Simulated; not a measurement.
# C3H8AlBSi: the cost of one run

Method: RKS r2SCAN-D4/STO-3G.

### 1 Starting point

Bond lengths: B1–Al2 2.098 Å, Al2–C3 1.972 Å, C3–C4 1.490 Å, C4–C5 1.291 Å, Al2–Si6 2.258 Å, C4–Si6 1.932 Å, B1–H7 1.186 Å, B1–H8 1.133 Å, C3–H9 1.178 Å, C3–H10 1.103 Å, C5–H11 1.094 Å, C5–H12 1.105 Å, Si6–H13 1.507 Å, Si6–H14 1.497 Å. Angles (14 of 24 angles, heavy atoms first): B1–Al2–C3 143.3°, B1–Al2–Si6 147.2°, C3–Al2–Si6 69.4°, Al2–C3–C4 113.8°, C3–C4–C5 140.8°, C3–C4–Si6 89.1°, C5–C4–Si6 130.1°, Al2–Si6–C4 87.7°, Al2–B1–H7 115.8°, Al2–B1–H8 119.4°, Al2–C3–H9 109.3°, Al2–C3–H10 110.7°, C4–C3–H9 106.8°, C4–C3–H10 109.2°.

Structure file:

```xyz
14

B    -0.6864   -3.4192    0.4964
Al   -0.3696   -1.3681    0.1910
C     1.0338    0.0058    0.0079
C     0.5032    1.3824   -0.2032
C     0.9093    2.5938   -0.3901
Si   -1.2908    0.6678   -0.1357
H    -1.8199   -3.7690    0.5205
H     0.2045   -4.1089    0.6134
H     1.6786    0.0374    0.9928
H     1.7216   -0.2474   -0.8166
H     0.2180    3.4350   -0.4936
H     1.9974    2.7812   -0.3548
H    -2.0375    0.8140   -1.4370
H    -2.0752    1.1660    1.0378
```

### 2 Relaxing the start

Input file input.yaml:

```yaml
crystal:
  periodic: [false, false, false]
  atoms:
    - { symbol: B, position_ang: [-0.6864, -3.4192, 0.4964] }
    - { symbol: Al, position_ang: [-0.3696, -1.3681, 0.191] }
    - { symbol: C, position_ang: [1.0338, 0.0058, 0.0079] }
    - { symbol: C, position_ang: [0.5032, 1.3824, -0.2032] }
    - { symbol: C, position_ang: [0.9093, 2.5938, -0.3901] }
    - { symbol: Si, position_ang: [-1.2908, 0.6678, -0.1357] }
    - { symbol: H, position_ang: [-1.8199, -3.769, 0.5205] }
    - { symbol: H, position_ang: [0.2045, -4.1089, 0.6134] }
    - { symbol: H, position_ang: [1.6786, 0.0374, 0.9928] }
    - { symbol: H, position_ang: [1.7216, -0.2474, -0.8166] }
    - { symbol: H, position_ang: [0.218, 3.435, -0.4936] }
    - { symbol: H, position_ang: [1.9974, 2.7812, -0.3548] }
    - { symbol: H, position_ang: [-2.0375, 0.814, -1.437] }
    - { symbol: H, position_ang: [-2.0752, 1.166, 1.0378] }
basis:
  gaussian: { orbitals: STO-3G }
hamiltonian:
  xc: r2scan
  dispersion: d4
relax:
  f_tol: 0.02
  max_steps: 40
scf:
  lower_state_search: "off"
output:
  orbitals: {}
```

Run with:

```
dft run input.yaml --threads 1 --pin off --max-ram 2048MiB --backend cpu --events-out ev --progress --plain --runs-dir out
```

Q: Estimate wall time and peak memory on 1 thread of Arm Neoverse V2, shared host.

About 1.9 min, with a peak of 0.15 GiB.
